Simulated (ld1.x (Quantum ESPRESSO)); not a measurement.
**Europium: generating and testing an ultrasoft potential**

Task: generate the file, and judge it by its errors in other configurations, its logarithmic derivatives, its ghosts and its cutoff.

Program: ld1.x (Quantum ESPRESSO) 7.5. Reference atom: PBE, scalar-relativistic, spherical and spin-unpolarised. All values are calculated.

1 further run of the same task is left out (it didn't finish).

### 1 The atom and the settings

The settings as typed:

| Item | Value |
| --- | --- |
| element | europium (Eu, Z = 63) |
| type | ultrasoft |
| frozen core | [Kr] 4d10 |
| valence charge | 17 |
| reference configuration | 4f7 5s2 5p6 5d0 6s1 6p0 (charge +1) |
| partial waves | 5s (bound): rcut 1.95, rcutus 2.35 bohr; 6s (bound): rcut 1.95, rcutus 2.35 bohr; 5p (bound): rcut 2.25, rcutus 2.95 bohr; 6p (bound, empty): rcut 2.25, rcutus 2.95 bohr; 5d (bound, empty): rcut 1.80, rcutus 2.20 bohr; 5d channel at 0.35 Ry: rcut 1.80, rcutus 2.20 bohr; 4f (bound): rcut 1.15, rcutus 1.40 bohr; 4f channel at -0.25 Ry: rcut 1.15, rcutus 1.40 bohr |
| local potential | all-electron potential smoothed inside 2.40 bohr (lloc = -2) |
| core correction | Bessel-smoothed model core inside 1.40 bohr |
| augmentation charge | PSQ, radius 1.20 bohr |

An earlier all-electron run gives the scale for the radii.

All-electron outer shells of the reference configuration (PBE, scalar-relativistic, ld1.x):

```tsv
shell	level (eV)	outermost node (bohr)	outermost maximum (bohr)
4p	-264.49	0.30	0.55
4d	-141.00	0.27	0.57
5s	-50.91	0.67	1.23
5p	-30.01	0.72	1.41
4f	-8.90	–	0.60
6s	-8.53	1.66	3.38
5d	-7.13	0.82	2.08
6p	-5.34	1.99	4.35
```

### 2 Generating the potential

Input file Eu.in:

```
 &input
   title='Eu', zed=63., rel=1, dft='PBE', iswitch=3,
   config='[Xe] 4f7 5d0 6s1 6p0',
   nld=4, rlderiv=3.20, eminld=-6.0, emaxld=5.0, deld=0.02
 /
 &inputp
   pseudotype=3, tm=.true., lloc=-2, rcloc=2.40,
   nlcc=.true., new_core_ps=.true., rcore=1.40,
   which_augfun='PSQ', rmatch_augfun=1.20,
   file_pseudopw='Eu.UPF', file_wfcaegen='ae.wfc', file_wfcncgen='nc.wfc', file_beta='beta', file_chi='chi', file_wfcusgen='us.wfc'
 /
8
5S  1  0   2.00   0.00  1.95  2.35  0.0
6S  2  0   1.00   0.00  1.95  2.35  0.0
5P  2  1   6.00   0.00  2.25  2.95  0.0
6P  3  1   0.00   0.00  2.25  2.95  0.0
5D  3  2   0.00   0.00  1.80  2.20  0.0
5D  3  2   0.00   0.35  1.80  2.20  0.0
4F  4  3   7.00   0.00  1.15  1.40  0.0
4F  4  3   0.00  -0.25  1.15  1.40  0.0
 &test
   configts(1)='4f7 5s2 5p6 5d0 6s1 6p0'
 /
```

Run with:

```sh
$ ld1.x < Eu.in > Eu.out
```

Output in Eu.out (without the banner and most projector matrices):

```text
     Program LD1 v.7.5
     --------------------------- All-electron run ----------------------------

     Eu
     scalar relativistic calculation

     atomic number is 63.00
     dft =PBE   lsd =0 sic =0 latt =0  beta=0.20 tr2=1.0E-14
     Exchange-correlation= PBE
                           (   1   4   3   4   0   0   0)
     mesh =1261 r(mesh) = 100.16965 a.u. xmin = -7.00 dx = 0.01250
     1 Ry =  13.60569312 eV, c = 137.03599908

     n l     nl                  e(Ry)          e(Ha)          e(eV)
     1 0     1S 1( 2.00)     -3555.6934     -1777.8467    -48377.6732
     2 0     2S 1( 2.00)      -584.2660      -292.1330     -7949.3441
     2 1     2P 1( 6.00)      -520.5740      -260.2870     -7082.7695
     3 0     3S 1( 2.00)      -128.9220       -64.4610     -1754.0727
     3 1     3P 1( 6.00)      -109.1039       -54.5519     -1484.4342
     4 0     4S 1( 2.00)       -25.9568       -12.9784      -353.1596
     4 1     4P 1( 6.00)       -19.4394        -9.7197      -264.4862
     3 2     3D 1(10.00)       -82.6242       -41.3121     -1124.1597
     5 0     5S 1( 2.00)        -3.7420        -1.8710       -50.9127
     5 1     5P 1( 6.00)        -2.2054        -1.1027       -30.0056
     4 2     4D 1(10.00)       -10.3633        -5.1816      -140.9997
     4 3     4F 1( 7.00)        -0.6542        -0.3271        -8.9007
     5 2     5D 1( 0.00)        -0.5238        -0.2619        -7.1273
     6 0     6S 1( 1.00)        -0.6267        -0.3133        -8.5266
     6 1     6P 1( 0.00)        -0.3924        -0.1962        -5.3393

     final scf error:  6.6E-15 reached in  32 iterations

     Etot =  -21687.692061 Ry,  -10843.846031 Ha, -295076.082730 eV

     Ekin =   23236.700710 Ry,   11618.350355 Ha,  316151.419050 eV
     Encl =  -52836.645580 Ry,  -26418.322790 Ha, -718879.185413 eV
     Eh   =    8395.978419 Ry,    4197.989210 Ha,  114233.105839 eV
     Exc  =    -483.725610 Ry,    -241.862805 Ha,   -6581.422206 eV

     normalization and overlap integrals

     s(1S/1S) =  1.000000  <r> =   0.0223  <r2> =    0.0007  r(max) =   0.0142
     s(2S/2S) =  1.000000  <r> =   0.0951  <r2> =    0.0107  r(max) =   0.0806
     s(2P/2P) =  1.000000  <r> =   0.0839  <r2> =    0.0086  r(max) =   0.0652
     s(3S/3S) =  1.000000  <r> =   0.2495  <r2> =    0.0711  r(max) =   0.2275
     s(3P/3P) =  1.000000  <r> =   0.2480  <r2> =    0.0713  r(max) =   0.2247
     s(4S/4S) =  1.000000  <r> =   0.5660  <r2> =    0.3616  r(max) =   0.5256
     s(4P/4P) =  1.000000  <r> =   0.5994  <r2> =    0.4087  r(max) =   0.5526
     s(3D/3D) =  1.000000  <r> =   0.2259  <r2> =    0.0600  r(max) =   0.1839
     s(5S/5S) =  1.000000  <r> =   1.3805  <r2> =    2.1454  r(max) =   1.2298
     s(5P/5P) =  1.000000  <r> =   1.6258  <r2> =    3.0065  r(max) =   1.4111
     s(4D/4D) =  1.000000  <r> =   0.6542  <r2> =    0.4968  r(max) =   0.5737
     s(4F/4F) =  1.000000  <r> =   0.9673  <r2> =    1.2921  r(max) =   0.5956
     s(5D/5D) =  1.000000  <r> =   2.8172  <r2> =    9.5393  r(max) =   2.0790
     s(6S/6S) =  1.000000  <r> =   3.8593  <r2> =   16.7496  r(max) =   3.3850
     s(6P/6P) =  1.000000  <r> =   4.9524  <r2> =   27.5811  r(max) =   4.3465

     ------------------------ End of All-electron run ------------------------

     --------------------- Generating US pseudopotential ---------------------

      Generating local potential from pseudized AE potential:
      Matching radius rcloc =   2.4000
      Enforcing V''(0)=0 (lloc=-2)

      Local pseudo, rcloc= 2.415 Estimated cut-off energy=     5.54 Ry

      Computing core charge for nlcc:

       r > 1.41 : true rho core
      Core charge pseudized with two Bessel functions
      Integrated core pseudo-charge :   5.27
      Wfc-us  5S rcutus= 2.356  Estimated cut-off energy=    10.09 Ry
      Wfc-us  6S rcutus= 2.356  Estimated cut-off energy=    20.54 Ry
      Wfc-us  5P rcutus= 2.950  Estimated cut-off energy=    10.04 Ry
      Wfc-us  6P rcutus= 2.950  Estimated cut-off energy=    18.92 Ry
      Wfc-us  5D rcutus= 2.186  Estimated cut-off energy=    23.32 Ry
      Wfc-us  5D rcutus= 2.186  Estimated cut-off energy=    25.46 Ry
      Wfc-us  4F rcutus= 1.394  Estimated cut-off energy=    81.50 Ry
      Wfc-us  4F rcutus= 1.394  Estimated cut-off energy=    86.14 Ry

     Q pseudized with Bessel functions
     Expected ecutrho=     404.4510 due to l1=  3   l2=  3

     ------------------- End of pseudopotential generation -------------------

     [... the all-electron block is printed once more ...]


     Computing logarithmic derivative in   3.19995
     Computing logarithmic derivative in   3.19995
     Computing the partial wave expansion
     R is outside the sphere for l=    0 j= 0.00
     R is outside the sphere for l=    0 j= 0.00
     R is outside the sphere for l=    1 j= 0.00
     R is outside the sphere for l=    1 j= 0.00
     R is outside the sphere for l=    2 j= 0.00
     R is outside the sphere for l=    2 j= 0.00
     R is outside the sphere for l=    3 j= 0.00
     R is outside the sphere for l=    3 j= 0.00

     ---------------------- Testing the pseudopotential ----------------------

     Eu
     scalar relativistic calculation

     atomic number is 63.00   valence charge is 17.00
     dft =PBE   lsd =0 sic =0 latt =0  beta=0.20 tr2=1.0E-14
     mesh =1261 r(mesh) = 100.16965 xmin = -7.00 dx = 0.01250

     n l     nl             e AE (Ry)        e PS (Ry)    De AE-PS (Ry)
     4 3     4F   1( 7.00)       -0.65419       -0.65416       -0.00003
     1 0     5S   1( 2.00)       -3.74202       -3.74200       -0.00002
     2 1     5P   1( 6.00)       -2.20537       -2.20535       -0.00002
     3 2     5D   1( 0.00)       -0.52385       -0.52384       -0.00001
     2 0     6S   1( 1.00)       -0.62670       -0.62669       -0.00001
     3 1     6P   1( 0.00)       -0.39243       -0.39243       -0.00000

     eps = 5.8E-15  iter =  4

     Etot =  -21687.692061 Ry,  -10843.846031 Ha, -295076.082730 eV
     Etotps =  -198.831950 Ry,     -99.415975 Ha,   -2705.246496 eV

     Ekin =      54.052186 Ry,      27.026093 Ha,     735.417456 eV
     Encl =    -363.339105 Ry,    -181.669552 Ha,   -4943.480360 eV
     Ehrt =     168.715820 Ry,      84.357910 Ha,    2295.495668 eV
     Ecxc =     -33.937426 Ry,     -16.968713 Ha,    -461.742198 eV
     (Ecc =      -8.558472 Ry,      -4.279236 Ha,    -116.443950 eV)
     Epseu=     -24.323425 Ry,     -12.161713 Ha,    -330.937062 eV

     ---------------------- End of pseudopotential test ----------------------
```

It took 2.8 s on 1 thread of Intel Xeon Platinum 8488C, shared host. (Generation and the later configuration tests together.)

Partial waves on a coarse radial grid (AE all-electron, PS pseudo):

```
r (bohr)   4f AE   4f PS    5d AE   5d PS
   0.148  0.1819  0.0022   0.1645  0.0017
   0.295  0.6466  0.0310  -0.0598  0.0132
   0.443  0.9474  0.1288  -0.2440  0.0421
   0.590  1.0278  0.3052  -0.2221  0.0915
   0.738  0.9834  0.5144  -0.0865  0.1609
   0.885  0.8906  0.6728   0.0771  0.2439
   1.033  0.7864  0.7260   0.2299  0.3331
   1.180  0.6879  0.6823   0.3556  0.4181
   1.328  0.5986  0.5987   0.4534  0.4920
   1.475  0.5207  0.5207   0.5241  0.5489
   1.623  0.4526  0.4526   0.5728  0.5881
   1.770  0.3943  0.3943   0.6030  0.6110
   1.918  0.3439  0.3439   0.6189  0.6217
   2.065  0.3009  0.3009   0.6238  0.6242
   2.213  0.2636  0.2636   0.6205  0.6205
   2.360  0.2318  0.2318   0.6109  0.6109
   2.508  0.2042  0.2042   0.5968  0.5968
   2.655  0.1805  0.1805   0.5796  0.5796
   2.802  0.1599  0.1599   0.5601  0.5601
   2.950  0.1419  0.1419   0.5389  0.5389
   3.098  0.1261  0.1261   0.5167  0.5167
   3.245  0.1125  0.1125   0.4941  0.4941
   3.393  0.1004  0.1004   0.4712  0.4712
   3.540  0.0898  0.0898   0.4484  0.4484
   3.688  0.0803  0.0803   0.4257  0.4257
   3.835  0.0720  0.0720   0.4034  0.4034
```

### 3 Testing the new file in other configurations

Input file Eu.test.in:

```
 &input
   title='Eu', zed=63., rel=1, dft='PBE', iswitch=2,
   config='[Xe] 4f7 5d0 6s1 6p0'
 /
 &test
   file_pseudo='Eu.UPF', nconf=8,
   configts(1)='4f7 5s2 5p6 5d0 6s1 6p0',
   configts(2)='4f7 5s2 5p6 5d0 6s2 6p0',
   configts(3)='4f7 5s2 5p6 5d0 6s0 6p0',
   configts(4)='4f6 5s2 5p6 5d0 6s0 6p0',
   configts(5)='4f7 5s2 5p6 5d0.5 6s1.5 6p0',
   configts(6)='4f7 5s2 5p6 5d0 6s0 6p1',
   configts(7)='4f6 5s2 5p6 5d1 6s2 6p0',
   configts(8)='4f7 5s1 5p6 5d0 6s2 6p0'
 /
```

Run with:

```sh
$ ld1.x < Eu.test.in > Eu.test.out
```

Eu.test.out, the pseudopotential blocks:

```text
     ---------------------- Testing the pseudopotential ----------------------

     Eu
     scalar relativistic calculation

     atomic number is 63.00   valence charge is 17.00
     dft =PBE   lsd =0 sic =0 latt =0  beta=0.20 tr2=1.0E-14
     mesh =1261 r(mesh) = 100.16965 xmin = -7.00 dx = 0.01250

     n l     nl             e AE (Ry)        e PS (Ry)    De AE-PS (Ry)
     4 3     4F   1( 7.00)       -0.65419       -0.65416       -0.00003
     1 0     5S   1( 2.00)       -3.74202       -3.74200       -0.00002
     2 1     5P   1( 6.00)       -2.20537       -2.20535       -0.00002
     3 2     5D   1( 0.00)       -0.52385       -0.52384       -0.00001
     2 0     6S   1( 1.00)       -0.62670       -0.62669       -0.00001
     3 1     6P   1( 0.00)       -0.39243       -0.39243       -0.00000

     eps = 5.8E-15  iter =  4

     Etot =  -21687.692061 Ry,  -10843.846031 Ha, -295076.082731 eV
     Etotps =  -198.831950 Ry,     -99.415975 Ha,   -2705.246496 eV

     Ekin =      54.052186 Ry,      27.026093 Ha,     735.417456 eV
     Encl =    -363.339105 Ry,    -181.669552 Ha,   -4943.480360 eV
     Ehrt =     168.715820 Ry,      84.357910 Ha,    2295.495668 eV
     Ecxc =     -33.937426 Ry,     -16.968713 Ha,    -461.742198 eV
     (Ecc =      -8.558472 Ry,      -4.279236 Ha,    -116.443950 eV)
     Epseu=     -24.323425 Ry,     -12.161713 Ha,    -330.937062 eV

     ---------------------- End of pseudopotential test ----------------------

     ---------------------- Testing the pseudopotential ----------------------

     Eu
     [...]
     n l     nl             e AE (Ry)        e PS (Ry)    De AE-PS (Ry)
     4 3     4F   1( 7.00)       -0.19965       -0.20010        0.00044
     1 0     5S   1( 2.00)       -3.28277       -3.28282        0.00005
     2 1     5P   1( 6.00)       -1.74730       -1.74714       -0.00015
     3 2     5D   1( 0.00)       -0.11443       -0.11445        0.00002
     2 0     6S   1( 2.00)       -0.26626       -0.26627        0.00001
     3 1     6P   1( 0.00)       -0.08792       -0.08794        0.00003

     eps = 8.9E-15  iter = 10

     Etot =  -21688.134427 Ry,  -10844.067213 Ha, -295082.101418 eV
     Etotps =  -199.274505 Ry,     -99.637252 Ha,   -2711.267759 eV
     dEtot_ae =      -0.442365 Ry
     dEtot_ps =      -0.442555 Ry,   Delta E=       0.000189 Ry

     [...]
     ---------------------- End of pseudopotential test ----------------------

     ---------------------- Testing the pseudopotential ----------------------

     Eu
     [...]
     n l     nl             e AE (Ry)        e PS (Ry)    De AE-PS (Ry)
     4 3     4F   1( 7.00)       -1.18690       -1.18653       -0.00038
     1 0     5S   1( 2.00)       -4.28010       -4.28001       -0.00009
     2 1     5P   1( 6.00)       -2.73905       -2.73922        0.00017
     3 2     5D   1( 0.00)       -1.00115       -1.00112       -0.00004
     2 0     6S   1( 0.00)       -1.02646       -1.02646        0.00001
     3 1     6P   1( 0.00)       -0.72712       -0.72717        0.00006

     eps = 4.1E-15  iter = 11

     Etot =  -21686.866256 Ry,  -10843.433128 Ha, -295064.847080 eV
     Etotps =  -198.005856 Ry,     -99.002928 Ha,   -2694.006915 eV
     dEtot_ae =       0.825805 Ry
     dEtot_ps =       0.826094 Ry,   Delta E=      -0.000289 Ry

     [...]
     ---------------------- End of pseudopotential test ----------------------
```

5 tests gave no usable energy difference (4f6 5s2 5p6 5d0 6s0 6p0; 4f7 5s2 5p6 5d0.5 6s1.5 6p0; 4f7 5s2 5p6 5d0 6s0 6p1; 4f6 5s2 5p6 5d1 6s2 6p0; others); the test run stopped with "negative rho".

Energies count from the reference configuration 4f7 5s2 5p6 5d0 6s1 6p0; the error is all-electron less pseudo.

| valence configuration | charge | ΔE all-electron (eV) | error AE − PS (meV) |
| --- | --- | --- | --- |
| 4f7 5s2 5p6 5d0 6s2 6p0 | 0 | -6.019 | +2.6 |
| 4f7 5s2 5p6 5d0 6s0 6p0 | +2 | 11.236 | -3.9 |

### 4 Logarithmic derivatives

Taken from the files of the generation run. The phase is arctan(r·u′/u) with u = r·R, unwrapped, with energies in Ry. A pole is an energy at which the radial function vanishes at the test radius. The pseudo phase is shifted by a multiple of π to meet the all-electron one at the reference energy. Levels narrower than the energy grid can be missing from the poles. The last column is the largest difference on the grid between −1 and +1 Ry.

| channel | radius (bohr) | reference (Ry) | poles AE | poles PS | window around the reference with phases within 0.05 rad (Ry) | largest difference near zero (rad) |
| --- | --- | --- | --- | --- | --- | --- |
| s | 3.20 | -0.63 | -3.72, 1.40 | -3.72, 1.39 | below 3.5 | 0.001 |
| p | 3.20 | -0.39 | -2.11, 2.53 | -2.11, 2.27 | below 3.1 | 0.023 |
| d | 3.20 | -0.52 | 0.05, 4.57 | 0.05, 4.56 | the whole range | 0.000 |
| f | 3.20 | -0.65 | -0.63, 2.51 | -0.63, 2.54 | below 3.9 | 0.002 |

Phases (rad) along the scan:

```
E (Ry)    p AE    p PS    f AE    f PS
 -6.00   1.431   1.430   1.445   1.445
 -5.48   1.422   1.422   1.439   1.439
 -4.96   1.412   1.412   1.433   1.433
 -4.44   1.400   1.399   1.425   1.425
 -3.92   1.383   1.382   1.416   1.416
 -3.40   1.358   1.357   1.405   1.405
 -2.88   1.309   1.308   1.391   1.391
 -2.36   0.868   0.866   1.374   1.374
 -1.84  -1.729  -1.730   1.350   1.350
 -1.32  -1.832  -1.833   1.312   1.312
 -0.80  -1.945  -1.946   1.189   1.189
 -0.28  -2.197  -2.197  -1.902  -1.902
  0.24  -3.139  -3.154  -2.103  -2.103
  0.76  -4.221  -4.242  -2.821  -2.819
  1.28  -4.510  -4.529  -4.185  -4.180
  1.80  -4.625  -4.646  -4.546  -4.542
  2.32  -4.691  -4.719  -4.680  -4.675
  2.84  -4.740  -4.781  -4.764  -4.756
  3.36  -4.785  -4.854  -4.847  -4.830
  3.88  -4.835  -4.982  -4.978  -4.932
  4.40  -4.907  -5.418  -5.402  -5.160
  4.92  -5.049  -7.101  -7.106  -6.237
```

### 5 Plane-wave convergence, by spherical Bessel functions

This step uses the generator's waves and projectors in a separate script. Basis: spherical Bessel functions vanishing at 20 bohr, q² up to the cutoff; potential fixed at the reference.

All-electron valence levels (Ry): 5s -3.7420, 6s -0.6267, 5p -2.2054, 6p -0.3924, 5d -0.5239, 4f -0.6542. The lowest levels of each channel (Ry) by cutoff; the last column sums, over occupied levels, occupation times the distance from the level at 400 Ry. A positive value at high cutoff is not a bound level.

```
cutoff (Ry)     s #1     s #2     p #1     p #2     d #1     f #1  Σ f·Δε (mRy)
          8  -3.7371  -0.6064  -2.2033  -0.3542  -0.4650  -0.0816        4050.9
         15  -3.7417  -0.6247  -2.2053  -0.3916  -0.5179  -0.0820        4008.7
         25  -3.7420  -0.6266  -2.2054  -0.3924  -0.5238  -0.0830        3998.7
         40  -3.7420  -0.6267  -2.2054  -0.3924  -0.5239  -0.3545        2097.9
         60  -3.7420  -0.6267  -2.2054  -0.3924  -0.5239  -0.6419          86.2
         90  -3.7420  -0.6267  -2.2054  -0.3924  -0.5239  -0.6531           8.1
        120  -3.7420  -0.6267  -2.2054  -0.3924  -0.5239  -0.6541           1.0
        140  -3.7420  -0.6267  -2.2054  -0.3924  -0.5239  -0.6541           0.9
        180  -3.7420  -0.6267  -2.2054  -0.3924  -0.5239  -0.6542           0.2
        400  -3.7420  -0.6267  -2.2054  -0.3924  -0.5239  -0.6542           0.0
```

The sum stays within 10 mRy from 90 Ry and within 1 mRy from 140 Ry. The sum leaves out empty levels, which can need more. Ghost test: no level below the all-electron spectrum of its channel (s, p, d, f tested).

### 6 What came out

| quantity | value |
| --- | --- |
| cutoffs for 10 and 1 mRy, occupied levels | 90 Ry and 140 Ry |
| bound ghosts | none found |
| largest test error (AE − PS) | -3.9 meV, for 4f7 5s2 5p6 5d0 6s0 6p0 (5 tests unsolved) |
| largest phase difference near zero energy, channels read | 0.023 rad |
| lowest eigenvalue of the overlap (Bessel basis) | 0.078 (s) |
| density cutoff estimated by the generator | 404 Ry |

The worst unpolarised test, 4f7 5s2 5p6 5d0 6s0 6p0, is off by 3.9 meV on 11.2 eV; by total energies transferability rates as very good where solved. The test run broke off, so later configurations gave nothing; the verdict rests on few tests. By its cutoff, 90 Ry for the looser tolerance, it is hard. The slowest occupied level is 4f: taken alone it needs 100 Ry to come within 1 mRy, against 18 Ry for 6s. No bound ghost shows below the valence levels. Near zero energy the phases of the channels with partial waves agree within 0.023 rad.
